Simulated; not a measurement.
# C2H2F2HfO: the cost of one run

The runs use an electronic-structure code, Gaussian basis; the settings change from run to run.

## 1. The molecule

The structure was relaxed beforehand with PBE0-D4/def2-TZVP. Hf takes a core potential in def2 sets; no spin-orbit term is included.

SMILES `C#[C][Hf]([OH])([F])[F]`, 8 atoms, charge 0, spin multiplicity 1.

Atoms are counted from 1 here; the program's logs count them from 0.

Bond lengths: C1–C2 1.214 Å, C1–H7 1.067 Å, C2–Hf3 2.185 Å, Hf3–O4 1.898 Å, Hf3–F5 1.903 Å, Hf3–F6 1.903 Å, O4–H8 0.952 Å. Angles: C2–C1–H7 180.0°, C1–C2–Hf3 178.7°, C2–Hf3–O4 108.3°, C2–Hf3–F5 108.9°, C2–Hf3–F6 108.9°, O4–Hf3–F5 110.7°, O4–Hf3–F6 110.7°, F5–Hf3–F6 109.2°, Hf3–O4–H8 173.3°.

## 2. PBE-QIDH/x2c-TZVPPall

This run has charge +1, multiplicity 2, atoms shaken by 0.08 Å, a grid of angular degree 47.

Input file in.yaml:

```yaml
crystal:
  periodic: [false, false, false]
  atoms:
    - {symbol: C, position_ang: [2.135776, -1.061805, -0.773911]}
    - {symbol: C, position_ang: [1.180044, -0.400967, -0.447273]}
    - {symbol: Hf, position_ang: [-0.603254, 0.651975, 0.391059]}
    - {symbol: O, position_ang: [-2.057395, -0.453796, 0.299792]}
    - {symbol: F, position_ang: [-0.906905, 2.101304, -0.725663]}
    - {symbol: F, position_ang: [-0.145344, 1.422956, 2.026595]}
    - {symbol: H, position_ang: [3.012042, -1.663959, -1.359696]}
    - {symbol: H, position_ang: [-2.941336, -0.878838, 0.258486]}
basis:
  gaussian: {orbitals: x2c-TZVPPall, final_grid: {core_spheres: 20, valence_spheres: 16, degree: 47}}
total_charge: 1
magnetization: {spin_polarized: true, initial_magnetization: 1}
hamiltonian: {xc: {name: PBE-QIDH}}
output: {forces: true}
```

Run with:

```
$ dft run in.yaml --threads 4 --pin off --events-out ev --progress --plain --max-ram 10444MiB
```

**Question.** How long does this run take on 4 threads of Arm Neoverse V2, shared host, and how much memory does it need?

About 3.5 min, with a peak of 2.2 GiB.
